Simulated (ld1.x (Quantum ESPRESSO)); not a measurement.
# Titanium: generating and testing a PAW potential

Task: generate the file, and judge it by its errors in other configurations, its logarithmic derivatives, its ghosts and its cutoff.

The numbers are computed with ld1.x (Quantum ESPRESSO) 7.5 (PBE, scalar-relativistic, spin-unpolarised reference atom).

### 1 The design

Typed settings, in words:

```json
{
 "element": "titanium (Ti, Z = 22)",
 "type": "PAW",
 "frozen core": "[Ne]",
 "valence charge": "12",
 "reference configuration": "3s2 3p6 3d2 4s0 4p0 (charge +2)",
 "partial waves": "3s (bound): rcut 1.30, rcutus 1.50 bohr; 4s (bound, empty): rcut 1.30, rcutus 1.50 bohr; 3p (bound): rcut 1.70, rcutus 2.25 bohr; 4p (bound, empty): rcut 1.70, rcutus 2.25 bohr; 3d (bound): rcut 1.80, rcutus 2.10 bohr; 3d channel at 0.33 Ry: rcut 1.80, rcutus 2.10 bohr",
 "local potential": "all-electron potential smoothed inside 1.95 bohr (lloc = -1)",
 "core correction": "Bessel-smoothed model core, default radius (core density twice the valence density)",
 "augmentation charge": "BG, radius 1.20 bohr"
}
```

The outer shells as boxes (Hund's rule for the drawing; the calculation is spin-unpolarised):

```
[Ne] core
3s [↑↓]
3p [↑↓][↑↓][↑↓]
3d [↑ ][↑ ][  ][  ][  ]
4s [  ]
4p [  ][  ][  ]
```

The nodes and maxima of the atom's own shells, from an earlier all-electron run, set the scale for the radii.

All-electron outer shells of the reference configuration (PBE, scalar-relativistic, ld1.x):

```csv
shell,level (eV),outermost node (bohr),outermost maximum (bohr)
2p,-460.19,–,0.22
3s,-78.55,0.40,0.87
3p,-54.77,0.37,0.90
3d,-19.68,–,0.97
4s,-16.90,1.23,2.61
4p,-12.41,1.35,3.03
4f,-3.88,–,6.26
```

### 2 Generation

Ti.in

```
 &input
   title='Ti', zed=22., rel=1, dft='PBE', iswitch=3,
   config='[Ar] 3d2 4s0 4p0',
   nld=3, rlderiv=2.45, eminld=-8.0, emaxld=5.0, deld=0.04
 /
 &inputp
   pseudotype=3, lpaw=.true., tm=.true., lloc=-1, rcloc=1.95,
   nlcc=.true., new_core_ps=.true.,
   which_augfun='BG', rmatch_augfun=1.20,
   file_pseudopw='Ti.UPF', file_wfcaegen='ae.wfc', file_wfcncgen='nc.wfc', file_beta='beta', file_chi='chi', file_wfcusgen='us.wfc'
 /
6
3S  1  0   2.00   0.00  1.30  1.50  0.0
4S  2  0   0.00   0.00  1.30  1.50  0.0
3P  2  1   6.00   0.00  1.70  2.25  0.0
4P  3  1   0.00   0.00  1.70  2.25  0.0
3D  3  2   2.00   0.00  1.80  2.10  0.0
3D  3  2   0.00   0.33  1.80  2.10  0.0
 &test
   configts(1)='3s2 3p6 3d2 4s0 4p0'
 /
```

Launch:

```bash
ld1.x < Ti.in > Ti.out
```

Output in Ti.out (without the banner and most projector matrices):

```text
     Program LD1 v.7.5
     --------------------------- All-electron run ----------------------------

     Ti
     scalar relativistic calculation

     atomic number is 22.00
     dft =PBE   lsd =0 sic =0 latt =0  beta=0.20 tr2=1.0E-14
     Exchange-correlation= PBE
                           (   1   4   3   4   0   0   0)
     mesh =1177 r(mesh) = 100.37945 a.u. xmin = -7.00 dx = 0.01250
     1 Ry =  13.60569312 eV, c = 137.03599908

     n l     nl                  e(Ry)          e(Ha)          e(eV)
     1 0     1S 1( 2.00)      -359.0503      -179.5252     -4885.1288
     2 0     2S 1( 2.00)       -40.6324       -20.3162      -552.8322
     2 1     2P 1( 6.00)       -33.8230       -16.9115      -460.1847
     3 0     3S 1( 2.00)        -5.7733        -2.8866       -78.5497
     3 1     3P 1( 6.00)        -4.0252        -2.0126       -54.7650
     3 2     3D 1( 2.00)        -1.4465        -0.7232       -19.6804
     4 0     4S 1( 0.00)        -1.2419        -0.6209       -16.8964
     4 1     4P 1( 0.00)        -0.9122        -0.4561       -12.4116

     final scf error:  1.2E-15 reached in  22 iterations

     Etot =   -1705.593615 Ry,    -852.796807 Ha,  -23205.783316 eV

     Ekin =    1720.006996 Ry,     860.003498 Ha,   23401.887362 eV
     Encl =   -4031.668502 Ry,   -2015.834251 Ha,  -54853.644408 eV
     Eh   =     689.254434 Ry,     344.627217 Ha,    9377.784313 eV
     Exc  =     -83.186543 Ry,     -41.593272 Ha,   -1131.810582 eV

     normalization and overlap integrals

     s(1S/1S) =  1.000000  <r> =   0.0696  <r2> =    0.0065  r(max) =   0.0455
     s(2S/2S) =  1.000000  <r> =   0.3249  <r2> =    0.1248  r(max) =   0.2682
     s(2P/2P) =  1.000000  <r> =   0.2899  <r2> =    0.1037  r(max) =   0.2196
     s(3S/3S) =  1.000000  <r> =   1.0067  <r2> =    1.1685  r(max) =   0.8685
     s(3P/3P) =  1.000000  <r> =   1.0832  <r2> =    1.3802  r(max) =   0.9016
     s(3D/3D) =  1.000000  <r> =   1.4337  <r2> =    2.6256  r(max) =   0.9719
     s(4S/4S) =  1.000000  <r> =   2.9291  <r2> =    9.6862  r(max) =   2.6090
     s(4P/4P) =  1.000000  <r> =   3.4444  <r2> =   13.4349  r(max) =   3.0312

     ------------------------ End of All-electron run ------------------------

     --------------------- Generating PAW atomic setup --------------------

      Generating local potential from pseudized AE potential:
      Matching radius rcloc =   1.9500

      Local pseudo, rcloc= 1.933 Estimated cut-off energy=     6.19 Ry

      Computing core charge for nlcc:

       r > 0.52 : true rho core
      Core charge pseudized with two Bessel functions
      Integrated core pseudo-charge :   6.26
      Wfc-us  3S rcutus= 1.505  Estimated cut-off energy=    23.30 Ry
      Wfc-us  4S rcutus= 1.505  Estimated cut-off energy=    46.46 Ry
      Wfc-us  3P rcutus= 2.246  Estimated cut-off energy=    17.36 Ry
      Wfc-us  4P rcutus= 2.246  Estimated cut-off energy=    13.57 Ry
      Wfc-us  3D rcutus= 2.083  Estimated cut-off energy=    26.87 Ry
      Wfc-us  3D rcutus= 2.083  Estimated cut-off energy=    49.41 Ry

     Required augmentation: BG   radius:    1.200000
     Message from routine us2paw:
     WARNING: using Bloechl style augmentation functions is not a good idea, as analytical overlap are not implemented in pwscf: use BESSEL or GAUSS instead.
     Message from routine us2paw:
     WARNING: using Bloechl style augmentation functions is not a good idea, as analytical overlap are not implemented in pwscf: use BESSEL or GAUSS instead.
     Message from routine us2paw:
     WARNING: using Bloechl style augmentation functions is not a good idea, as analytical overlap are not implemented in pwscf: use BESSEL or GAUSS instead.
     Message from routine us2paw:
     WARNING: using Bloechl style augmentation functions is not a good idea, as analytical overlap are not implemented in pwscf: use BESSEL or GAUSS instead.
     [... 1 repeated line left out ...]
     WARNING: using Bloechl style augmentation functions is not a good idea, as analytical overlap are not implemented in pwscf: use BESSEL or GAUSS instead.
     [... 1 repeated line left out ...]
     WARNING: using Bloechl style augmentation functions is not a good idea, as analytical overlap are not implemented in pwscf: use BESSEL or GAUSS instead.
     [... 1 repeated line left out ...]
     WARNING: using Bloechl style augmentation functions is not a good idea, as analytical overlap are not implemented in pwscf: use BESSEL or GAUSS instead.
     [... 1 repeated line left out ...]
     WARNING: using Bloechl style augmentation functions is not a good idea, as analytical overlap are not implemented in pwscf: use BESSEL or GAUSS instead.
     [... 1 repeated line left out ...]
     WARNING: using Bloechl style augmentation functions is not a good idea, as analytical overlap are not implemented in pwscf: use BESSEL or GAUSS instead.
     [... 1 repeated line left out ...]
     WARNING: using Bloechl style augmentation functions is not a good idea, as analytical overlap are not implemented in pwscf: use BESSEL or GAUSS instead.
     [... 1 repeated line left out ...]
     WARNING: using Bloechl style augmentation functions is not a good idea, as analytical overlap are not implemented in pwscf: use BESSEL or GAUSS instead.
     [... 1 repeated line left out ...]
     WARNING: using Bloechl style augmentation functions is not a good idea, as analytical overlap are not implemented in pwscf: use BESSEL or GAUSS instead.
     [... 1 repeated line left out ...]
     WARNING: using Bloechl style augmentation functions is not a good idea, as analytical overlap are not implemented in pwscf: use BESSEL or GAUSS instead.
     [... 1 repeated line left out ...]
     WARNING: using Bloechl style augmentation functions is not a good idea, as analytical overlap are not implemented in pwscf: use BESSEL or GAUSS instead.
     [... 1 repeated line left out ...]
     WARNING: using Bloechl style augmentation functions is not a good idea, as analytical overlap are not implemented in pwscf: use BESSEL or GAUSS instead.
     [... 1 repeated line left out ...]
     WARNING: using Bloechl style augmentation functions is not a good idea, as analytical overlap are not implemented in pwscf: use BESSEL or GAUSS instead.
     [... 1 repeated line left out ...]
     WARNING: using Bloechl style augmentation functions is not a good idea, as analytical overlap are not implemented in pwscf: use BESSEL or GAUSS instead.
     [... 1 repeated line left out ...]
     WARNING: using Bloechl style augmentation functions is not a good idea, as analytical overlap are not implemented in pwscf: use BESSEL or GAUSS instead.
     [... 1 repeated line left out ...]
     WARNING: using Bloechl style augmentation functions is not a good idea, as analytical overlap are not implemented in pwscf: use BESSEL or GAUSS instead.
     [... 1 repeated line left out ...]
     WARNING: using Bloechl style augmentation functions is not a good idea, as analytical overlap are not implemented in pwscf: use BESSEL or GAUSS instead.
     [... 1 repeated line left out ...]
     WARNING: using Bloechl style augmentation functions is not a good idea, as analytical overlap are not implemented in pwscf: use BESSEL or GAUSS instead.
     [... 1 repeated line left out ...]
     WARNING: using Bloechl style augmentation functions is not a good idea, as analytical overlap are not implemented in pwscf: use BESSEL or GAUSS instead.
     [... 1 repeated line left out ...]
     WARNING: using Bloechl style augmentation functions is not a good idea, as analytical overlap are not implemented in pwscf: use BESSEL or GAUSS instead.
     [... 1 repeated line left out ...]
     WARNING: using Bloechl style augmentation functions is not a good idea, as analytical overlap are not implemented in pwscf: use BESSEL or GAUSS instead.
     [... 1 repeated line left out ...]
     WARNING: using Bloechl style augmentation functions is not a good idea, as analytical overlap are not implemented in pwscf: use BESSEL or GAUSS instead.
     [... 1 repeated line left out ...]
     WARNING: using Bloechl style augmentation functions is not a good idea, as analytical overlap are not implemented in pwscf: use BESSEL or GAUSS instead.
     Gaussians generated with zeta:    21.487088

     Estimated PAW energy = -181.673686 Ryd

     The PAW screened D coefficients
     1.27419     0.82773     0.00000     0.00000     0.00000     0.00000
     0.82773     0.28129     0.00000     0.00000     0.00000     0.00000
     0.00000     0.00000    -3.12534    -0.62014     0.00000     0.00000
     0.00000     0.00000    -0.62014     0.07556     0.00000     0.00000
     0.00000     0.00000     0.00000     0.00000    -1.33344    -0.82292
     0.00000     0.00000     0.00000     0.00000    -0.82292    -3.34196

     The PAW descreened D coefficients (US)
    -4.52753    -2.48682     0.00000     0.00000     0.00000     0.00000
    -2.48682    -1.41330     0.00000     0.00000     0.00000     0.00000
     0.00000     0.00000    12.85361     4.67025     0.00000     0.00000
     0.00000     0.00000     4.67025     1.00698     0.00000     0.00000
     0.00000     0.00000     0.00000     0.00000     9.39925    -0.40398
     0.00000     0.00000     0.00000     0.00000    -0.40398   -11.85132

     ------------------- End of pseudopotential generation -------------------

     [... the all-electron block is printed once more ...]


     Computing logarithmic derivative in   2.43568
     Computing logarithmic derivative in   2.43568
     Computing the partial wave expansion
     R is outside the sphere for l=    0 j= 0.00
     R is outside the sphere for l=    0 j= 0.00
     R is outside the sphere for l=    1 j= 0.00
     R is outside the sphere for l=    1 j= 0.00
     R is outside the sphere for l=    2 j= 0.00
     R is outside the sphere for l=    2 j= 0.00

     ---------------------- Testing the pseudopotential ----------------------

     Ti
     scalar relativistic calculation

     atomic number is 22.00   valence charge is 12.00
     dft = SLA  PW   PBX  PBC   lsd =0 sic =0 latt =0  beta=0.20 tr2=1.0E-14
     mesh =1177 r(mesh) = 100.37945 xmin = -7.00 dx = 0.01250

     n l     nl             e AE (Ry)        e PS (Ry)    De AE-PS (Ry)
     1 0     3S   1( 2.00)       -5.77330       -5.77330       -0.00000
     2 1     3P   1( 6.00)       -4.02515       -4.02515       -0.00000
     3 2     3D   1( 2.00)       -1.44648       -1.44648        0.00000
     2 0     4S   1( 0.00)       -1.24186       -1.24186       -0.00000
     3 1     4P   1( 0.00)       -0.91224       -0.91224       -0.00000

     eps = 9.1E-16  iter =  6

     Etot =   -1705.593615 Ry,    -852.796807 Ha,  -23205.783316 eV
     Etotps =  -181.673683 Ry,     -90.836841 Ha,   -2471.796378 eV

     Ekin =     135.275214 Ry,      67.637607 Ha,    1840.513050 eV
     Encl =    -314.069911 Ry,    -157.034956 Ha,   -4273.138832 eV
     Ehrt =      80.307560 Ry,      40.153780 Ha,    1092.640013 eV
     Ecxc =     -83.186545 Ry,     -41.593273 Ha,   -1131.810610 eV
     (Ecc =     -24.069482 Ry,     -12.034741 Ha,    -327.481984 eV)

     ---------------------- End of pseudopotential test ----------------------
```

Run time: 4.6 s. Hardware: 1 thread of Intel Xeon Platinum 8488C, shared host. (Generation and the later configuration tests together.)

All-electron and pseudo partial waves u(r) = r·R(r), from the program's wave files:

| r (bohr) | 3d AE | 3d PS |
| --- | --- | --- |
| 0.113 | 0.0441 | 0.0014 |
| 0.225 | 0.1857 | 0.0104 |
| 0.338 | 0.3607 | 0.0338 |
| 0.450 | 0.5179 | 0.0751 |
| 0.563 | 0.6418 | 0.1357 |
| 0.675 | 0.7286 | 0.2121 |
| 0.788 | 0.7818 | 0.3002 |
| 0.900 | 0.8063 | 0.3911 |
| 1.013 | 0.8092 | 0.4782 |
| 1.125 | 0.7966 | 0.5522 |
| 1.238 | 0.7732 | 0.6085 |
| 1.350 | 0.7428 | 0.6427 |
| 1.463 | 0.7078 | 0.6549 |
| 1.575 | 0.6705 | 0.6474 |
| 1.688 | 0.6318 | 0.6245 |
| 1.800 | 0.5932 | 0.5920 |
| 1.913 | 0.5549 | 0.5550 |
| 2.025 | 0.5179 | 0.5179 |
| 2.138 | 0.4818 | 0.4818 |
| 2.250 | 0.4477 | 0.4477 |
| 2.363 | 0.4148 | 0.4148 |
| 2.475 | 0.3839 | 0.3839 |
| 2.588 | 0.3544 | 0.3544 |
| 2.700 | 0.3269 | 0.3269 |
| 2.813 | 0.3008 | 0.3008 |
| 2.925 | 0.2766 | 0.2766 |

[end of part 1 of 2]
